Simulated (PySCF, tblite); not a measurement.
**BrGe₂H₁₀O₂PSi₂, a small molecule taken as a stand-in for a surface group (Ge site with back bonds O[SiH3], O[GeH3], [PH][SiH3]): infrared bands, NMR shifts, core binding energies, electronic excitations and K edges**

What infrared bands, NMR shifts, core binding energies, electronic excitations and K edges should one expect for `[SiH3][O][Ge]([Br])([O][GeH3])[PH][SiH3]`?

Programs: tblite 0.8.0 and PySCF 2.14.0. All values are calculated, for the isolated system unless a continuum is named. Atoms count from 0, parts from 1.

### Step 1. The system as given

18 atoms, charge 0, multiplicity 1; geometry: distance geometry start.

### Step 2. Geometry optimisation with GFN2-xTB

The job: settings as JSON, then the geometry in Å.

```
{"job": {"kind": "relax", "xc": "GFN2-xTB", "basis": "xTB"}, "charge": 0, "multiplicity": 1}
Ge    -0.484639     0.191176    -0.275012
O     -1.477338    -0.495056    -1.593106
Si    -3.023025    -0.871079    -0.920615
O      0.282202     1.683363    -0.819718
Ge     0.554144     2.672656     0.646207
P      0.895436    -1.337182     0.576844
Si     2.812159    -1.626056    -0.326432
Br    -1.987045     0.802266     1.409939
H     -3.930774    -1.455832    -1.914399
H     -3.545141     0.364444    -0.344410
H     -2.737519    -1.827646     0.171736
H      0.852617     1.710350     1.794608
H      1.768835     3.601301     0.366787
H     -0.694301     3.544463     0.955356
H      0.787310    -1.655339     1.967598
H      2.681591    -2.329919    -1.657845
H      3.628649    -2.506095     0.497337
H      3.622426    -0.408795    -0.535907
```

Method: GFN2-xTB geometry optimisation, gas phase.

Started as:

```bash
$ OMP_NUM_THREADS=1 python cluster_run.py task.json out
```

The driver reads the jobs from task.json and runs them one after another.

Log:

```text
step      E/eV     max force
  0    -742.16276    2.291
  1    -742.44132    1.606
  2    -742.78186    2.099
  3    -742.96977    1.944
  4    -743.30090    1.180
  5    -743.45040    1.112
  6    -743.57116    1.093
  7    -743.70067    0.798
  8    -743.76829    0.585
  9    -743.85356    0.568
 10    -743.92551    0.573
 11    -743.99023    0.572
 12    -744.04513    0.542
 13    -744.10082    0.516
 14    -744.14902    0.503
 15    -744.19329    0.568
 16    -744.23371    0.575
 17    -744.26543    0.426
 18    -744.28585    0.296
 19    -744.29892    0.293
 20    -744.31042    0.256
 21    -744.32260    0.300
 22    -744.33359    0.242
 23    -744.34317    0.206
 24    -744.35303    0.295
 25    -744.36565    0.313
 26    -744.37911    0.249
 27    -744.39016    0.256
 28    -744.39944    0.256
 29    -744.40940    0.228
 30    -744.42343    0.329
 31    -744.44114    0.365
 32    -744.45313    0.235
 33    -744.45962    0.199
 34    -744.46636    0.194
 35    -744.47500    0.324
 36    -744.48713    0.474
 37    -744.50119    0.492
 38    -744.51492    0.235
 39    -744.52029    0.130
 40    -744.52338    0.131
 41    -744.52928    0.219
 42    -744.53560    0.272
 43    -744.54363    0.266
 44    -744.55012    0.189
 45    -744.55377    0.139
 46    -744.55539    0.097
 47    -744.55655    0.114
 48    -744.55763    0.098
 49    -744.55998    0.101
 50    -744.56169    0.148
 51    -744.56451    0.177
 52    -744.56640    0.136
 53    -744.56787    0.079
 54    -744.56912    0.094
 55    -744.57038    0.090
 56    -744.57158    0.102
 57    -744.57277    0.097
 58    -744.57399    0.068
 59    -744.57504    0.077
 60    -744.57569    0.060
 61    -744.57608    0.044
 62    -744.57646    0.047
 63    -744.57699    0.062
 64    -744.57772    0.088
 65    -744.57847    0.086
 66    -744.57904    0.046
 67    -744.57949    0.057
 68    -744.58005    0.071
 69    -744.58091    0.091
 70    -744.58214    0.111
 71    -744.58341    0.087
 72    -744.58436    0.060
 73    -744.58496    0.057
 74    -744.58560    0.060
 75    -744.58656    0.082
 76    -744.58817    0.095
 77    -744.58976    0.097
 78    -744.59125    0.092
 79    -744.59233    0.077
 80    -744.59312    0.107
 81    -744.59409    0.089
 82    -744.59538    0.096
 83    -744.59669    0.091
 84    -744.59817    0.110
 85    -744.59968    0.115
 86    -744.60126    0.100
 87    -744.60283    0.078
 88    -744.60424    0.088
 89    -744.60530    0.099
 90    -744.60376    0.201
 91    -744.60737    0.080
 92    -744.60841    0.069
 93    -744.61101    0.089
 94    -744.61204    0.075
 95    -744.61261    0.065
 96    -744.61464    0.084
 97    -744.61579    0.075
 98    -744.61705    0.071
 99    -744.61952    0.122
100    -744.62037    0.103
101    -744.62178    0.080
102    -744.62281    0.079
103    -744.62422    0.083
104    -744.62575    0.094
105    -744.62759    0.123
106    -744.62928    0.090
107    -744.63113    0.090
108    -744.63257    0.088
109    -744.63424    0.098
110    -744.63633    0.106
111    -744.63843    0.126
112    -744.64018    0.106
113    -744.64157    0.096
114    -744.64282    0.094
115    -744.64409    0.142
116    -744.64558    0.141
117    -744.64738    0.104
118    -744.64862    0.101
119    -744.64953    0.080
120    -744.65049    0.091
121    -744.65136    0.075
122    -744.65236    0.076
123    -744.65334    0.093
124    -744.65424    0.091
125    -744.65492    0.062
126    -744.65546    0.064
127    -744.65596    0.059
128    -744.65662    0.055
129    -744.65723    0.065
130    -744.65780    0.061
131    -744.65824    0.039
132    -744.65860    0.041
133    -744.65903    0.053
134    -744.65969    0.081
135    -744.66052    0.087
136    -744.66132    0.065
137    -744.66196    0.066
138    -744.66256    0.063
139    -744.66330    0.085
140    -744.66420    0.098
141    -744.66506    0.075
142    -744.66576    0.061
143    -744.66637    0.064
144    -744.66701    0.085
145    -744.66786    0.095
146    -744.66915    0.102
147    -744.67102    0.111
148    -744.67288    0.133
149    -744.67572    0.135
150    -744.67845    0.136
151    -744.68068    0.131
152    -744.68178    0.135
153    -744.68391    0.149
154    -744.68592    0.148
155    -744.69100    0.161
156    -744.69342    0.130
157    -744.69624    0.152
158    -744.69456    0.377
159    -744.69915    0.072
160    -744.69979    0.058
161    -744.70132    0.065
162    -744.70196    0.081
163    -744.70289    0.074
164    -744.70345    0.055
165    -744.70390    0.050
166    -744.70435    0.053
167    -744.70491    0.085
168    -744.70556    0.092
169    -744.70627    0.078
170    -744.70700    0.061
171    -744.70766    0.060
172    -744.70829    0.085
173    -744.70891    0.072
174    -744.70979    0.066
175    -744.71086    0.072
176    -744.71217    0.078
177    -744.71326    0.073
178    -744.71418    0.083
179    -744.71495    0.081
180    -744.71587    0.074
181    -744.71709    0.078
182    -744.71833    0.083
183    -744.71934    0.072
184    -744.72013    0.064
185    -744.72086    0.101
186    -744.72175    0.098
187    -744.72281    0.083
188    -744.72384    0.070
189    -744.72467    0.077
190    -744.72539    0.123
191    -744.72617    0.102
192    -744.72717    0.089
193    -744.72794    0.060
194    -744.72860    0.059
195    -744.72926    0.060
196    -744.73001    0.089
197    -744.73080    0.102
198    -744.73152    0.074
199    -744.73213    0.078
200    -744.73270    0.049
201    -744.73270    0.049
202    -744.73951    0.066
203    -744.74193    0.142
204    -744.74222    0.097
205    -744.74283    0.079
206    -744.74455    0.094
207    -744.74519    0.079
208    -744.74419    0.108
209    -744.74627    0.041
210    -744.74654    0.043
211    -744.74689    0.027
212    -744.74719    0.015
213    -744.74712    0.041
214    -744.74725    0.021
215    -744.74723    0.023
216    -744.74731    0.008
```

Relaxation path:

| step | energy from step 0 (eV) | largest force (eV/Å) |
| --- | --- | --- |
| 0 | 0.0000 | 2.2916 |
| 9 | -1.6908 | 0.5683 |
| 18 | -2.1231 | 0.2967 |
| 27 | -2.2274 | 0.2562 |
| 36 | -2.3244 | 0.4741 |
| 45 | -2.3910 | 0.1395 |
| 54 | -2.4064 | 0.0946 |
| 63 | -2.4142 | 0.0611 |
| 72 | -2.4216 | 0.0601 |
| 81 | -2.4313 | 0.0895 |
| 90 | -2.4410 | 0.2014 |
| 99 | -2.4568 | 0.1222 |
| 108 | -2.4698 | 0.0875 |
| 117 | -2.4846 | 0.1036 |
| 126 | -2.4927 | 0.0644 |
| 135 | -2.4978 | 0.0865 |
| 144 | -2.5042 | 0.0854 |
| 153 | -2.5211 | 0.1492 |
| 162 | -2.5392 | 0.0804 |
| 171 | -2.5449 | 0.0603 |
| 180 | -2.5531 | 0.0742 |
| 189 | -2.5619 | 0.0766 |
| 198 | -2.5688 | 0.0747 |
| 207 | -2.5824 | 0.0786 |
| 216 | -2.5845 | 0.0075 |

Close pairs (by a distance rule), those that changed most:

| bond | before (Å) | after (Å) | change (Å) |
| --- | --- | --- | --- |
| P5–Si6 | 2.139 | 2.259 | +0.121 |
| O1–Si2 | 1.727 | 1.626 | -0.101 |
| Ge0–P5 | 2.228 | 2.308 | +0.079 |
| Ge4–H13 | 1.554 | 1.498 | -0.056 |
| Ge4–H12 | 1.554 | 1.504 | -0.050 |
| O3–Ge4 | 1.789 | 1.740 | -0.049 |
| Si6–H15 | 1.512 | 1.464 | -0.048 |
| Ge0–Br7 | 2.339 | 2.291 | -0.048 |

### Step 3. Harmonic vibrations: GFN2-xTB

The job: settings as JSON, then the geometry in Å.

```
{"job": {"kind": "ir", "xc": "GFN2-xTB", "basis": "xTB"}, "charge": 0, "multiplicity": 1}
Ge    -0.541352    -0.613706     1.312335
O     -1.399556    -0.931178    -0.180562
Si    -2.196785    -0.204689    -1.397591
O      0.075321     1.035292     1.234726
Ge     0.236876     2.454413     0.241001
P      1.137988    -2.184986     1.501048
Si     2.143597    -1.570200    -0.426292
Br    -2.192550    -0.479544     2.894581
H     -1.277448    -0.291212    -2.537189
H     -2.474301     1.200625    -1.068213
H     -3.409220    -1.003412    -1.529467
H      1.494623     3.065878     0.785196
H      0.387009     2.024301    -1.192270
H     -0.980703     3.297234     0.463979
H      1.881357    -1.345168     2.319900
H      1.355076    -2.143387    -1.517967
H      3.465244    -2.192481    -0.311141
H      2.294824    -0.117781    -0.592074
```

Method: GFN2-xTB harmonic vibrations, gas phase.

Log:

```text
mode    cm-1     km/mol
  1       3.6      0.42
  2      25.7      1.96
  3      34.6      0.72
  4      55.3      1.94
  5      62.6      1.23
  6      69.9      0.95
  7      88.3      2.10
  8      97.8      0.97
  9     116.0      9.14
 10     117.7      2.60
 11     130.0      4.20
 12     136.7      0.13
 13     167.3     29.59
 14     203.1     37.50
 15     274.5     22.71
 16     317.1     16.72
 17     361.0     39.24
 18     392.0     41.65
 19     449.2     40.54
 20     465.1     23.35
 21     521.2     42.37
 22     581.4     72.24
 23     593.8    103.65
 24     622.9    245.70
 25     628.5    290.29
 26     636.7    116.02
 27     663.5     19.81
 28     727.3     50.42
 29     733.5    232.73
 30     744.3    179.86
 31     748.4    328.69
 32     780.2    395.34
 33     785.1     64.32
 34     791.2     88.47
 35     797.4    243.61
 36     802.6     34.49
 37     822.4    662.56
 38     908.2    403.77
 39    1915.7     71.59
 40    1999.4    441.62
 41    2023.9    416.38
 42    2179.3    251.87
 43    2196.8    187.58
 44    2216.9    246.07
 45    2246.5    164.67
 46    2264.7    168.92
 47    2285.8    180.51
 48    2300.3    222.82
```

The strongest bands and the atoms that carry them:

| cm⁻¹ | km/mol | atoms |
| --- | --- | --- |
| 748 | 328.7 | H10 32 %, H8 23 %, H15 16 %, H16 13 % |
| 780 | 395.3 | H9 43 %, H8 17 %, H13 12 % |
| 822 | 662.6 | H8 31 %, H9 26 %, H10 22 %, Si2 13 % |
| 908 | 403.8 | O1 71 %, Si2 19 % |
| 1999 | 441.6 | H12 43 %, H11 42 %, H13 13 % |
| 2024 | 416.4 | H13 66 %, H11 31 % |

### Step 4. NMR shieldings: PBE0/pcSseg-1

Same as in step 3 but for these lines:

```diff
@@ -1,2 +1,2 @@
-{"job": {"kind": "ir", "xc": "GFN2-xTB", "basis": "xTB"}, "charge": 0, "multiplicity": 1}
+{"job": {"kind": "nmr", "xc": "PBE0", "basis": "pcSseg-1"}, "charge": 0, "multiplicity": 1}
 Ge    -0.541352    -0.613706     1.312335
```

Method: GIAO PBE0/pcSseg-1 NMR shielding, non-relativistic, gas phase.

Log:

```text
coarse grid: 76480 points
cycle   1  E = -7802.6668179451  dE = -1.808e+00  |g| = 1.789e+00  |ddm| = 4.308e+00
cycle   2  E = -7802.0447215359  dE =  6.221e-01  |g| = 2.452e+00  |ddm| = 2.583e+00
cycle   3  E = -7802.9380323514  dE = -8.933e-01  |g| = 4.906e-01  |ddm| = 2.062e+00
cycle   4  E = -7802.9787598148  dE = -4.073e-02  |g| = 1.512e-01  |ddm| = 4.557e-01
cycle   5  E = -7802.9814566885  dE = -2.697e-03  |g| = 4.766e-02  |ddm| = 1.486e-01
cycle   6  E = -7802.9818036180  dE = -3.469e-04  |g| = 1.817e-02  |ddm| = 4.833e-02
cycle   7  E = -7802.9818538753  dE = -5.026e-05  |g| = 3.837e-03  |ddm| = 1.321e-02
cycle   8  E = -7802.9818561323  dE = -2.257e-06  |g| = 1.393e-03  |ddm| = 4.674e-03
final grid: 151064 points
cycle   9  E = -7802.9818564178  dE =  2.975e-07  |g| = 2.118e-03  |ddm| = 3.963e-03
cycle  10  E = -7802.9818552816  dE =  1.136e-06  |g| = 3.329e-03  |ddm| = 4.802e-03
cycle  11  E = -7802.9818571987  dE = -1.917e-06  |g| = 3.329e-04  |ddm| = 2.838e-03
cycle  12  E = -7802.9818572171  dE = -1.838e-08  |g| = 4.112e-05  |ddm| = 2.550e-04
cycle  13  E = -7802.9818572173  dE = -2.074e-10  |g| = 1.020e-05  |ddm| = 3.177e-05
converged SCF energy = -7802.9818572173

GIAO shielding tensors (ppm)
atom      isotropic    diamagn.    paramagn.     s11        s22        s33       span
  0 Ge    1243.623    2758.328   -1514.706   1146.985   1234.996   1348.888    201.903
  1 O      253.957     407.422    -153.464    201.505    270.370    289.997     88.492
  2 Si     386.383     881.314    -494.931    344.402    359.622    455.126    110.724
  3 O      261.097     414.176    -153.079    205.642    270.058    307.592    101.950
  4 Ge    1397.038    2758.255   -1361.217   1276.925   1306.824   1607.367    330.442
  5 P      567.814     967.811    -399.997    492.361    538.948    672.133    179.773
  6 Si     429.323     880.512    -451.189    402.677    428.771    456.521     53.844
  7 Br    2335.454    3125.016    -789.562   1997.376   2092.146   2916.840    919.464
  8 H       26.469      31.401      -4.931     22.544     24.834     32.030      9.486
  9 H       26.284      31.477      -5.193     22.447     25.892     30.513      8.066
 10 H       26.455      29.263      -2.808     22.106     24.214     33.047     10.941
 11 H       26.495      29.422      -2.927     18.992     22.405     38.087     19.094
 12 H       26.389      31.800      -5.411     19.531     23.930     35.707     16.176
 13 H       26.338      29.721      -3.382     18.916     22.762     37.337     18.422
 14 H       30.243      30.617      -0.375     24.856     27.639     38.232     13.376
 15 H       27.410      30.117      -2.707     23.459     25.989     32.780      9.321
 16 H       27.395      28.651      -1.257     23.203     24.518     34.463     11.260
 17 H       27.188      31.632      -4.443     21.980     28.261     31.324      9.344
```

It took 3.4 min on 1 thread of Intel Xeon at 2.70GHz, shared host; peak memory 1.6 GiB.

The references, computed at this level on geometries of the same kind, shield at (ppm): 1H TMS 31.72, 29Si TMS 349.2, 17O H2O 336.1, 31P H3PO4 318.4, 73Ge GeMe4 1331, 79Br HBr 2622. Their shielding less the atom's gives the shift. The references are single molecules in the gas phase, so shifts against H2O, NH3, PH3, H3PO4 or CFCl3 are not on the usual liquid scales and can be off by tens of ppm.

| atoms | environment | σ (ppm) | δ (ppm) |
| --- | --- | --- | --- |
| H9 | hydrogen on a silicon bonded to O | 26.28 | 5.43 |
| H13 | hydrogen on a germanium bonded to O | 26.34 | 5.38 |
| H12 | hydrogen on a germanium bonded to O | 26.39 | 5.33 |
| H10 | hydrogen on a silicon bonded to O | 26.46 | 5.26 |
| H8 | hydrogen on a silicon bonded to O | 26.47 | 5.25 |
| H11 | hydrogen on a germanium bonded to O | 26.49 | 5.22 |
| H17 | hydrogen on a silicon bonded to P | 27.19 | 4.53 |
| H16 | hydrogen on a silicon bonded to P | 27.39 | 4.32 |
| H15 | hydrogen on a silicon bonded to P | 27.41 | 4.31 |
| H14 | hydrogen on a phosphorus bonded to Ge, Si | 30.24 | 1.47 |
| Ge0 | germanium bonded to Br, 2 O, P | 1244 | 87 |
| Ge4 | germanium bonded to O, 3 H | 1397 | -66 |
| O1 | oxygen bonded to Ge, Si | 254.0 | 82.1 |
| O3 | oxygen bonded to 2 Ge | 261.1 | 75.0 |
| Si2 | silicon bonded to O, 3 H | 386.4 | -37.2 |
| Si6 | silicon bonded to P, 3 H | 429.3 | -80.2 |
| P5 | phosphorus bonded to Ge, Si, H | 567.8 | -249.4 |
| Br7 | bromine bonded to Ge | 2335 | 287 |

The run also stored atomic charges by several schemes (e):

| atoms | Mulliken | IAO | Hirshfeld | ESP fit |
| --- | --- | --- | --- | --- |
| Ge0 | 1.21 | 1.06 | 0.45 | 0.35 |
| O1 | -0.85 | -0.86 | -0.33 | -0.34 |
| Si2 | 0.71 | 0.88 | 0.37 | 0.55 |
| O3 | -0.94 | -0.84 | -0.35 | -0.42 |
| Ge4 | 0.53 | 0.75 | 0.39 | 0.41 |
| P5 | -0.19 | -0.16 | -0.02 | -0.26 |
| Si6 | 0.33 | 0.43 | 0.27 | 0.38 |
| Br7 | -0.36 | -0.24 | -0.13 | -0.11 |

Mayer bond orders: Ge0–O1 0.74, O1–Si2 0.92, Ge0–O3 0.80, O3–Ge4 0.75, Ge0–P5 1.00, P5–Si6 0.90, Ge0–Br7 0.90.

Orbitals, density, ELF and potential are computed afterwards from the orbital file.

Frontier orbitals at PBE0/pcSseg-1, with the share of their density that lies nearest to each atom:

| orbital | energy (eV) | lies on |
| --- | --- | --- |
| HOMO | -7.86 | P5 51 %; O3 15 %; H14 6 % |
| LUMO | -1.24 | Ge0 26 %; P5 23 %; Br7 20 % |

ELF in a plane through or near 5 of the atoms.

Values, 10 rows by 14 columns:
```
0.00 0.00 0.00 0.00 0.00 0.00 0.00 0.00 0.00 0.00 0.00 0.00 0.00 0.00
0.00 0.00 0.00 0.00 0.00 0.00 0.13 0.86 0.17 0.00 0.00 0.00 0.00 0.00
0.00 0.00 0.00 0.00 0.00 0.01 0.98 1.00 0.69 0.44 0.69 0.00 0.00 0.00
0.00 0.00 0.00 0.00 0.01 0.00 0.03 0.15 0.43 0.95 1.00 0.08 0.00 0.00
0.00 0.00 0.19 0.17 0.43 0.80 0.02 0.16 0.24 0.06 0.01 0.00 0.00 0.00
0.00 0.14 0.99 0.98 0.71 0.24 0.04 0.07 0.11 0.98 1.00 0.93 0.00 0.00
0.00 0.01 0.34 0.31 0.45 0.76 0.01 0.42 0.15 0.71 0.65 0.08 0.00 0.00
0.00 0.00 0.00 0.00 0.09 0.27 0.00 0.02 0.16 0.99 0.99 0.13 0.00 0.00
0.00 0.00 0.00 0.00 0.00 0.00 0.00 0.00 0.02 0.65 0.61 0.00 0.00 0.00
0.00 0.00 0.00 0.00 0.00 0.00 0.00 0.00 0.00 0.00 0.00 0.00 0.00 0.00
```
The map spans 13.2 Å across and 12.1 Å up, centred on the molecule. Atoms in the plane (x, y in Å): Si2 (2.0, -1.7), Ge4 (1.1, 2.2), Si6 (-2.5, -0.5), H9 (2.9, -0.5), H11 (0.3, 3.4).

log10 of the density (e/Å³) in the same plane.

Values, 10 rows by 14 columns:
```
-4.0 -4.0 -4.0 -4.0 -4.0 -4.0 -4.0 -4.0 -4.0 -4.0 -4.0 -4.0 -4.0 -4.0
-4.0 -4.0 -4.0 -4.0 -4.0 -3.6 -2.5 -1.8 -2.2 -2.9 -3.5 -4.0 -4.0 -4.0
-4.0 -4.0 -4.0 -4.0 -4.0 -2.8 -1.4  0.1 -0.8 -1.4 -1.9 -3.1 -4.0 -4.0
-4.0 -4.0 -3.9 -3.3 -2.7 -2.4 -1.7 -0.2  2.1 -0.1 -0.9 -2.6 -4.0 -4.0
-4.0 -3.1 -2.2 -1.6 -1.1 -0.9 -1.5 -0.9 -0.8 -1.4 -1.9 -2.7 -4.0 -4.0
-4.0 -2.5 -1.1 -0.2  1.2 -0.6 -1.5 -1.4 -1.2 -0.4 -0.1 -1.7 -3.3 -4.0
-4.0 -2.9 -2.0 -1.2 -0.6 -0.7 -1.6 -0.8 -0.3  1.2 -0.6 -2.0 -3.5 -4.0
-4.0 -3.8 -3.5 -2.8 -2.1 -2.0 -2.6 -1.9 -1.1 -0.3 -0.7 -2.3 -3.7 -4.0
-3.9 -3.8 -3.7 -3.8 -3.9 -3.8 -4.0 -3.6 -2.6 -1.9 -2.1 -3.0 -4.0 -4.0
-4.0 -3.9 -3.8 -4.0 -4.0 -4.0 -4.0 -4.0 -4.0 -3.9 -4.0 -4.0 -4.0 -4.0
```
The map spans 13.2 Å across and 12.1 Å up, centred on the molecule. Atoms in the plane (x, y in Å): Si2 (2.0, -1.7), Ge4 (1.1, 2.2), Si6 (-2.5, -0.5), H9 (2.9, -0.5), H11 (0.3, 3.4).

On the surface of density 0.002 e/bohr³ the electrostatic potential runs from -0.93 V near O3 to 1.44 V near H13.

(Continued in part 2 of 2.)
